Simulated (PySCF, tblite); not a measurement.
# C8H10S, a complex of two parts: infrared bands, interaction energy, NMR shifts and core binding energies, part 3 of 3

tblite 0.8.0 and PySCF 2.14.0. Atoms count from 0, parts from 1. Earlier steps stand in the parts before.

## Step 7: Counterpoise and decomposition: BLYP-D3(BJ)/def2-SVP

The job: settings as JSON, then the geometry in Å.

```
{"job": {"kind": "inter", "xc": "BLYP", "basis": "def2-SVP", "disp": "d3bj"}, "charge": 0, "multiplicity": 1, "parts": [{"atoms": "0-8", "charge": 0, "multiplicity": 1}, {"atoms": "9-18", "charge": 0, "multiplicity": 1}]}
C      0.662771    -0.667337    -0.358863
C     -0.738015    -0.651027    -0.161760
C     -1.193524     0.569577     0.214473
S      0.075553     1.723790     0.332722
C      1.234697     0.540383    -0.127402
H      1.214524    -1.541214    -0.656738
H     -1.372078    -1.509364    -0.294797
H     -2.198823     0.867713     0.435776
H      2.268391     0.815339    -0.194392
C      1.288211     2.241328     5.315479
C      1.839517     1.092078     4.940937
C      1.606221     0.480294     3.651279
C      2.167063    -0.657730     3.257963
H      0.630210     2.788383     4.659789
H      1.472128     2.677672     6.282118
H      2.501603     0.556713     5.609597
H      0.928190     1.007908     2.993573
H      2.848821    -1.200884     3.892679
H      1.966047    -1.084854     2.290267
```

Method: BLYP-D3(BJ)/def2-SVP interaction energy, counterpoise and uncorrected, gas phase.

What it wrote:

```text
part 1, own basis, geometry of the cluster
coarse grid: 8448 points
cycle   1  E = -552.5368963211  dE =  7.068e-01  |g| = 4.870e-01  |ddm| = 3.650e+00
cycle   2  E = -552.3454327360  dE =  1.915e-01  |g| = 9.317e-01  |ddm| = 1.709e+00
cycle   3  E = -552.5977980651  dE = -2.524e-01  |g| = 1.612e-01  |ddm| = 1.408e+00
cycle   4  E = -552.6055926753  dE = -7.795e-03  |g| = 5.632e-02  |ddm| = 2.949e-01
cycle   5  E = -552.6063350318  dE = -7.424e-04  |g| = 2.063e-02  |ddm| = 7.341e-02
cycle   6  E = -552.6064499174  dE = -1.149e-04  |g| = 5.306e-03  |ddm| = 3.117e-02
cycle   7  E = -552.6064574612  dE = -7.544e-06  |g| = 2.982e-04  |ddm| = 6.785e-03
final grid: 78072 points
cycle   8  E = -552.6900134062  dE = -2.441e-05  |g| = 6.818e-03  |ddm| = 2.733e-02
cycle   9  E = -552.6899800431  dE =  3.336e-05  |g| = 1.266e-02  |ddm| = 2.034e-02
cycle  10  E = -552.6900243674  dE = -4.432e-05  |g| = 2.270e-03  |ddm| = 1.670e-02
cycle  11  E = -552.6900261600  dE = -1.793e-06  |g| = 5.032e-04  |ddm| = 3.864e-03
cycle  12  E = -552.6900262226  dE = -6.266e-08  |g| = 1.549e-04  |ddm| = 6.418e-04
cycle  13  E = -552.6900262286  dE = -5.989e-09  |g| = 2.945e-05  |ddm| = 1.824e-04
cycle  14  E = -552.6900262286  dE = -1.023e-11  |g| = 2.846e-05  |ddm| = 6.167e-05
converged SCF energy = -552.6900262286

part 2, own basis, geometry of the cluster
coarse grid: 8064 points
cycle   1  E = -155.6854483099  dE =  2.455e-01  |g| = 4.519e-01  |ddm| = 3.365e+00
cycle   2  E = -155.6430226247  dE =  4.243e-02  |g| = 5.974e-01  |ddm| = 1.276e+00
cycle   3  E = -155.7483026110  dE = -1.053e-01  |g| = 5.391e-02  |ddm| = 7.897e-01
cycle   4  E = -155.7485808144  dE = -2.782e-04  |g| = 4.481e-02  |ddm| = 9.566e-02
cycle   5  E = -155.7491257656  dE = -5.450e-04  |g| = 2.813e-03  |ddm| = 3.795e-02
cycle   6  E = -155.7491277389  dE = -1.973e-06  |g| = 4.036e-04  |ddm| = 4.672e-03
final grid: 77064 points
cycle   7  E = -155.7885830408  dE = -2.722e-05  |g| = 6.862e-03  |ddm| = 3.021e-02
cycle   8  E = -155.7885732929  dE =  9.748e-06  |g| = 8.950e-03  |ddm| = 1.772e-02
cycle   9  E = -155.7885964599  dE = -2.317e-05  |g| = 1.115e-03  |ddm| = 1.088e-02
cycle  10  E = -155.7885968043  dE = -3.444e-07  |g| = 1.303e-04  |ddm| = 1.127e-03
cycle  11  E = -155.7885968083  dE = -3.963e-09  |g| = 3.553e-05  |ddm| = 1.436e-04
cycle  12  E = -155.7885968083  dE = -1.103e-11  |g| = 3.469e-05  |ddm| = 7.084e-05
cycle  13  E = -155.7885968087  dE = -3.758e-10  |g| = 3.001e-06  |ddm| = 3.817e-05
converged SCF energy = -155.7885968087

part 1, own basis, relaxed alone
coarse grid: 8448 points
cycle   1  E = -552.5370683482  dE =  7.076e-01  |g| = 4.874e-01  |ddm| = 3.651e+00
cycle   2  E = -552.3453251422  dE =  1.917e-01  |g| = 9.325e-01  |ddm| = 1.710e+00
cycle   3  E = -552.5981055575  dE = -2.528e-01  |g| = 1.610e-01  |ddm| = 1.409e+00
cycle   4  E = -552.6058721360  dE = -7.767e-03  |g| = 5.644e-02  |ddm| = 2.950e-01
cycle   5  E = -552.6066184835  dE = -7.463e-04  |g| = 2.064e-02  |ddm| = 7.354e-02
cycle   6  E = -552.6067334833  dE = -1.150e-04  |g| = 5.301e-03  |ddm| = 3.118e-02
cycle   7  E = -552.6067410214  dE = -7.538e-06  |g| = 2.251e-04  |ddm| = 6.769e-03
final grid: 78072 points
cycle   8  E = -552.6899592413  dE = -2.574e-05  |g| = 6.836e-03  |ddm| = 2.985e-02
cycle   9  E = -552.6899258140  dE =  3.343e-05  |g| = 1.268e-02  |ddm| = 2.045e-02
cycle  10  E = -552.6899703266  dE = -4.451e-05  |g| = 2.245e-03  |ddm| = 1.668e-02
cycle  11  E = -552.6899720751  dE = -1.749e-06  |g| = 4.991e-04  |ddm| = 3.840e-03
cycle  12  E = -552.6899721368  dE = -6.164e-08  |g| = 1.475e-04  |ddm| = 6.215e-04
cycle  13  E = -552.6899721422  dE = -5.466e-09  |g| = 2.181e-05  |ddm| = 1.707e-04
cycle  14  E = -552.6899721423  dE = -5.639e-11  |g| = 1.616e-05  |ddm| = 4.125e-05
converged SCF energy = -552.6899721423

part 2, own basis, relaxed alone
coarse grid: 8064 points
cycle   1  E = -155.6846660990  dE =  2.458e-01  |g| = 4.518e-01  |ddm| = 3.366e+00
cycle   2  E = -155.6423102949  dE =  4.236e-02  |g| = 5.971e-01  |ddm| = 1.275e+00
cycle   3  E = -155.7475117192  dE = -1.052e-01  |g| = 5.280e-02  |ddm| = 7.887e-01
cycle   4  E = -155.7477531992  dE = -2.415e-04  |g| = 4.495e-02  |ddm| = 9.504e-02
cycle   5  E = -155.7483018793  dE = -5.487e-04  |g| = 2.817e-03  |ddm| = 3.815e-02
cycle   6  E = -155.7483038593  dE = -1.980e-06  |g| = 3.955e-04  |ddm| = 4.673e-03
final grid: 77064 points
cycle   7  E = -155.7886239781  dE = -3.061e-05  |g| = 7.004e-03  |ddm| = 3.379e-02
cycle   8  E = -155.7886147219  dE =  9.256e-06  |g| = 8.978e-03  |ddm| = 1.760e-02
cycle   9  E = -155.7886381113  dE = -2.339e-05  |g| = 5.487e-04  |ddm| = 1.055e-02
cycle  10  E = -155.7886381781  dE = -6.687e-08  |g| = 2.763e-04  |ddm| = 8.109e-04
cycle  11  E = -155.7886381983  dE = -2.019e-08  |g| = 6.547e-05  |ddm| = 2.762e-04
cycle  12  E = -155.7886381995  dE = -1.158e-09  |g| = 2.483e-05  |ddm| = 9.233e-05
cycle  13  E = -155.7886381997  dE = -1.870e-10  |g| = 1.288e-06  |ddm| = 2.706e-05
converged SCF energy = -155.7886381997

cluster
final grid: 155136 points
cycle   1  E = -708.4780115158  dE = -2.825e-03  |g| = 1.279e-02  |ddm| = 3.921e-01
cycle   2  E = -708.4779073024  dE =  1.042e-04  |g| = 2.263e-02  |ddm| = 5.381e-02
cycle   3  E = -708.4780450893  dE = -1.378e-04  |g| = 8.196e-03  |ddm| = 3.192e-02
cycle   4  E = -708.4780654094  dE = -2.032e-05  |g| = 1.293e-03  |ddm| = 1.079e-02
cycle   5  E = -708.4780658032  dE = -3.938e-07  |g| = 5.770e-04  |ddm| = 1.764e-03
cycle   6  E = -708.4780658881  dE = -8.489e-08  |g| = 1.626e-04  |ddm| = 6.621e-04
cycle   7  E = -708.4780658943  dE = -6.251e-09  |g| = 5.864e-05  |ddm| = 2.187e-04
cycle   8  E = -708.4780658953  dE = -9.959e-10  |g| = 1.543e-05  |ddm| = 9.516e-05
converged SCF energy = -708.4780658953

part 1 in the basis of the cluster
final grid: 155136 points
cycle   1  E = -552.6915889109  dE = -1.566e-03  |g| = 5.147e-03  |ddm| = 2.784e-01
cycle   2  E = -552.6915864357  dE =  2.475e-06  |g| = 6.155e-03  |ddm| = 2.274e-02
cycle   3  E = -552.6915966728  dE = -1.024e-05  |g| = 1.858e-03  |ddm| = 1.067e-02
cycle   4  E = -552.6915976297  dE = -9.569e-07  |g| = 6.412e-04  |ddm| = 2.936e-03
cycle   5  E = -552.6915977364  dE = -1.067e-07  |g| = 1.806e-04  |ddm| = 7.661e-04
cycle   6  E = -552.6915977429  dE = -6.448e-09  |g| = 9.509e-05  |ddm| = 2.794e-04
cycle   7  E = -552.6915977452  dE = -2.290e-09  |g| = 2.644e-05  |ddm| = 1.270e-04
cycle   8  E = -552.6915977454  dE = -2.067e-10  |g| = 6.937e-06  |ddm| = 4.142e-05
converged SCF energy = -552.6915977454

part 2 in the basis of the cluster
final grid: 155136 points
cycle   1  E = -155.7888995727  dE = -3.014e-04  |g| = 1.075e-03  |ddm| = 1.222e-01
cycle   2  E = -155.7888994840  dE =  8.874e-08  |g| = 1.369e-03  |ddm| = 4.166e-03
cycle   3  E = -155.7888999576  dE = -4.736e-07  |g| = 5.086e-04  |ddm| = 1.941e-03
cycle   4  E = -155.7889000250  dE = -6.739e-08  |g| = 2.332e-04  |ddm| = 7.604e-04
cycle   5  E = -155.7889000400  dE = -1.505e-08  |g| = 6.501e-05  |ddm| = 2.609e-04
cycle   6  E = -155.7889000410  dE = -1.006e-09  |g| = 2.508e-05  |ddm| = 8.079e-05
cycle   7  E = -155.7889000412  dE = -1.710e-10  |g| = 5.242e-06  |ddm| = 2.887e-05
converged SCF energy = -155.7889000412

Interaction energy (kcal/mol)
  counterpoise       -2.219
  uncorrected        -3.396
  dispersion part    -3.745
  deformation        -0.009
  binding            -2.228

Decomposition of the uncorrected value (kcal/mol)
  electrostatic      -1.195
  Pauli               3.350
  orbital            -1.807
  dispersion         -3.745

Charge of each part in the cluster: 0.005 -0.005
```

Run time: 50 s. Hardware: 1 thread of Arm Neoverse V1, shared host; peak memory 0.58 GiB.

In short: -2.22 kcal/mol with counterpoise, basis-set superposition error 1.18.

## Step 8: NMR shieldings: B97-D/6-31G*

The job, as its differences from that of step 7:

```diff
@@ -1,2 +1,2 @@
-{"job": {"kind": "inter", "xc": "BLYP", "basis": "def2-SVP", "disp": "d3bj"}, "charge": 0, "multiplicity": 1, "parts": [{"atoms": "0-8", "charge": 0, "multiplicity": 1}, {"atoms": "9-18", "charge": 0, "multiplicity": 1}]}
+{"job": {"kind": "nmr", "xc": "B97-D", "basis": "6-31G*", "pop": false, "scf": {"level_shift": 0.1, "conv": 1e-08}}, "charge": 0, "multiplicity": 1, "parts": [{"atoms": "0-8", "charge": 0, "multiplicity": 1}, {"atoms": "9-18", "charge": 0, "multiplicity": 1}]}
 C      0.662771    -0.667337    -0.358863
```

Method: GIAO B97-D/6-31G* NMR shielding, non-relativistic, gas phase.

What it wrote:

```text
final grid: 155136 points
cycle   1  E = -708.6567494139  dE =  9.699e-01  |g| = 5.007e-01  |ddm| = 4.313e+00
cycle   2  E = -708.6472954782  dE =  9.454e-03  |g| = 5.457e-01  |ddm| = 1.092e+00
cycle   3  E = -708.7267636103  dE = -7.947e-02  |g| = 9.446e-02  |ddm| = 5.703e-01
cycle   4  E = -708.7293710644  dE = -2.607e-03  |g| = 1.324e-02  |ddm| = 1.247e-01
cycle   5  E = -708.7294070400  dE = -3.598e-05  |g| = 7.848e-03  |ddm| = 2.702e-02
cycle   6  E = -708.7294216353  dE = -1.460e-05  |g| = 2.250e-03  |ddm| = 8.563e-03
cycle   7  E = -708.7294228961  dE = -1.261e-06  |g| = 4.465e-04  |ddm| = 2.422e-03
cycle   8  E = -708.7294229354  dE = -3.932e-08  |g| = 2.173e-04  |ddm| = 5.578e-04
cycle   9  E = -708.7294229478  dE = -1.238e-08  |g| = 4.311e-05  |ddm| = 1.971e-04
cycle  10  E = -708.7294229482  dE = -4.334e-10  |g| = 1.975e-05  |ddm| = 6.324e-05
level shift removed, Fock matrix diagonalised once more
converged SCF energy = -708.7294229482

GIAO shielding tensors (ppm)
atom      isotropic    diamagn.    paramagn.     s11        s22        s33       span
  0 C       79.039     258.776    -179.737     11.844     64.510    160.763    148.919
  1 C       79.073     258.261    -179.188     11.449     65.374    160.395    148.946
  2 C       76.237     265.346    -189.108      3.352     72.910    152.450    149.099
  3 S      331.079    1063.947    -732.868    211.260    353.657    428.320    217.060
  4 C       75.212     266.230    -191.018      2.378     69.928    153.332    150.954
  5 H       25.596      32.472      -6.876     23.013     25.429     28.346      5.333
  6 H       25.582      32.213      -6.630     22.656     25.763     28.329      5.673
  7 H       25.695      32.711      -7.016     22.701     25.918     28.466      5.765
  8 H       25.646      33.558      -7.912     23.531     25.489     27.917      4.386
  9 C       84.461     256.929    -172.467      0.727     87.343    165.314    164.587
 10 C       65.613     244.936    -179.323    -25.502     68.345    153.995    179.497
 11 C       65.127     261.145    -196.017    -23.697     65.618    153.461    177.158
 12 C       83.169     258.990    -175.822      1.682     83.555    164.269    162.587
 13 H       27.537      36.603      -9.066     25.951     26.256     30.403      4.452
 14 H       27.642      23.240       4.402     26.212     26.655     30.060      3.848
 15 H       26.403      22.017       4.386     24.834     25.278     29.098      4.265
 16 H       26.693      41.566     -14.873     22.680     25.380     32.019      9.338
 17 H       27.695      28.044      -0.349     26.281     26.827     29.976      3.695
 18 H       27.928      37.635      -9.707     24.756     27.664     31.364      6.608

== part 1 alone, relaxed ==
final grid: 78072 points
cycle   1  E = -552.8320343289  dE =  7.184e-01  |g| = 3.490e-01  |ddm| = 3.221e+00
cycle   2  E = -552.8146870267  dE =  1.735e-02  |g| = 4.359e-01  |ddm| = 8.161e-01
cycle   3  E = -552.8658466557  dE = -5.116e-02  |g| = 6.005e-02  |ddm| = 4.598e-01
cycle   4  E = -552.8669281744  dE = -1.082e-03  |g| = 1.233e-02  |ddm| = 9.015e-02
cycle   5  E = -552.8669590757  dE = -3.090e-05  |g| = 6.618e-03  |ddm| = 2.119e-02
cycle   6  E = -552.8669690104  dE = -9.935e-06  |g| = 1.733e-03  |ddm| = 6.531e-03
cycle   7  E = -552.8669698647  dE = -8.543e-07  |g| = 1.266e-04  |ddm| = 2.132e-03
cycle   8  E = -552.8669698705  dE = -5.743e-09  |g| = 2.011e-05  |ddm| = 2.080e-04
level shift removed, Fock matrix diagonalised once more
converged SCF energy = -552.8669698705

GIAO shielding tensors (ppm)
atom      isotropic    diamagn.    paramagn.     s11        s22        s33       span
  0 C       79.391     255.524    -176.133     12.245     65.710    160.218    147.974
  1 C       79.405     255.521    -176.116     12.279     65.718    160.216    147.937
  2 C       76.410     262.483    -186.074      3.877     73.020    152.333    148.456
  3 S      333.089    1060.104    -727.015    210.616    359.932    428.717    218.101
  4 C       76.365     262.481    -186.115      3.845     72.984    152.267    148.421
  5 H       25.640      30.251      -4.611     22.644     25.852     28.422      5.777
  6 H       25.641      30.253      -4.612     22.645     25.856     28.423      5.778
  7 H       25.796      30.471      -4.674     22.657     26.164     28.568      5.911
  8 H       25.793      30.466      -4.673     22.654     26.160     28.564      5.910

== part 2 alone, relaxed ==
final grid: 77064 points
cycle   1  E = -155.8254900228  dE =  2.400e-01  |g| = 3.608e-01  |ddm| = 2.856e+00
cycle   2  E = -155.8331879089  dE = -7.698e-03  |g| = 3.318e-01  |ddm| = 7.186e-01
cycle   3  E = -155.8631717851  dE = -2.998e-02  |g| = 4.158e-02  |ddm| = 2.898e-01
cycle   4  E = -155.8636118138  dE = -4.400e-04  |g| = 1.732e-02  |ddm| = 5.334e-02
cycle   5  E = -155.8636874674  dE = -7.565e-05  |g| = 1.901e-03  |ddm| = 1.578e-02
cycle   6  E = -155.8636885556  dE = -1.088e-06  |g| = 3.954e-04  |ddm| = 2.490e-03
cycle   7  E = -155.8636885951  dE = -3.945e-08  |g| = 1.580e-04  |ddm| = 5.296e-04
cycle   8  E = -155.8636886014  dE = -6.351e-09  |g| = 2.697e-05  |ddm| = 1.673e-04
level shift removed, Fock matrix diagonalised once more
converged SCF energy = -155.8636886014

GIAO shielding tensors (ppm)
atom      isotropic    diamagn.    paramagn.     s11        s22        s33       span
  0 C       83.719     257.429    -173.710     -1.251     86.451    165.958    167.210
  1 C       65.675     252.652    -186.977    -26.536     69.175    154.385    180.921
  2 C       65.674     252.648    -186.974    -26.567     69.186    154.404    180.971
  3 C       83.688     257.418    -173.730     -1.287     86.407    165.943    167.230
  4 H       27.403      32.157      -4.754     25.145     26.766     30.299      5.154
  5 H       27.498      30.224      -2.726     25.659     26.827     30.007      4.347
  6 H       26.212      31.699      -5.487     24.069     25.429     29.138      5.069
  7 H       26.211      31.697      -5.485     24.067     25.428     29.139      5.072
  8 H       27.404      32.157      -4.753     25.146     26.771     30.295      5.150
  9 H       27.499      30.225      -2.726     25.661     26.827     30.008      4.347
```

Run time: 41 s. Hardware: 1 thread of Arm Neoverse V1, shared host; peak memory 0.69 GiB.

In short: δ C11 126.3, C10 125.8, C4 116.2, C2 115.2, H6 6.95, H5 6.93 ppm.

## Step 9: Comparing the runs

Energies in kcal/mol, with wall time:

```csv
run,counterpoise,BSSE,electrostatic,Pauli,orbital,dispersion,time
PBE0-D3(BJ)/def2-SVP,-2.13,0.90,-1.23,1.75,-1.44,-2.11,36 s
BLYP-D3(BJ)/def2-SVP,-2.22,1.18,-1.19,3.35,-1.81,-3.74,50 s
```

## Step 10: Side by side: NMR shifts

Shifts (ppm) of some atoms, chosen among heavy atoms and hydrogens apart, with basis size and wall time:

| run | C11 | C10 | C4 | C2 | C0 | H8 | H7 | functions | time |
| --- | --- | --- | --- | --- | --- | --- | --- | --- | --- |
| PBE0/pcSseg-1 | 147.4 | 146.7 | 135.6 | 134.3 | 131.7 | 7.35 | 7.34 | 210 | 48 s |
| B97-D/6-31G* | 126.3 | 125.8 | 116.2 | 115.2 | 112.4 | 6.88 | 6.83 | 150 | 41 s |

## Step 11: What came out

This closing draws on all 3 parts.

| quantity | value |
| --- | --- |
| binding energy (GFN2-xTB) | -2.09 kcal/mol |
| strongest single infrared mode (GFN2-xTB) | 3130 cm⁻¹ |
| interaction energy, counterpoise (PBE0-D3(BJ)/def2-SVP) | -2.13 kcal/mol |
| superposition error | 0.90 kcal/mol |
| binding energy (with deformation) | -2.13 kcal/mol |
| ΔG of binding, 298 K, 1 atm (xTB thermal terms) | +8.4 kcal/mol |
| ¹³C shifts against TMS (PBE0/pcSseg-1) | 147.4, 146.7, 135.6, 134.3, 131.7, 131.4, 125.8, 124.5 ppm |
| ¹H shifts against TMS (PBE0/pcSseg-1) | 7.36, 7.35, 7.34, 7.34, 6.40, 6.10, 5.41, 5.31, 5.20, 4.95 ppm |
| ³³S shifts against CS2 (PBE0/pcSseg-1) | 229 ppm |
| largest proton shift on binding | H16, -0.52 ppm |
| C1s binding energies, SCAN/pcX-2 (standing for 1 of 8 atoms) | C2 290.64 eV |
| S2p binding energies, SCAN/pcX-2 | S3 170.42 eV |
| range of the interaction energy over the runs of this table | -2.22 to -2.13 kcal/mol |
| range of the shift of C11 | 126.3 to 147.4 ppm |

**Reading.** In the structure that the search hands on, at its xTB geometry, the leading contact, judged by the atoms' radii, is S3···H16 (inside the van der Waals sum, 2.88 Å). At GFN2-xTB the lowest mode is imaginary (24i cm⁻¹), so the geometry is not a minimum there. Of the attraction, dispersion 44 %, orbital 30 %, electrostatic 26 %; Pauli repulsion takes back 1.75 kcal/mol. The terms sum to the uncorrected energy, so the orbital term holds the superposition error. The superposition error is 42 % of the corrected value, so this basis is small for the task. With harmonic xTB thermal terms the free energy of binding in the gas phase is about +8.4 kcal/mol; soft modes make that rough, and the xTB geometry has an imaginary mode. The geometry is that of tight binding, not a minimum at this level, so the binding values are rough. A part with a negative deformation was relaxed at another level. On binding (GIAO PBE0/pcSseg-1 NMR shielding, non-relativistic, gas phase), H16 moves most among the protons, 0.52 ppm upfield. The interaction energy runs from -2.22 (BLYP-D3(BJ)/def2-SVP) to -2.13 kcal/mol (PBE0-D3(BJ)/def2-SVP).
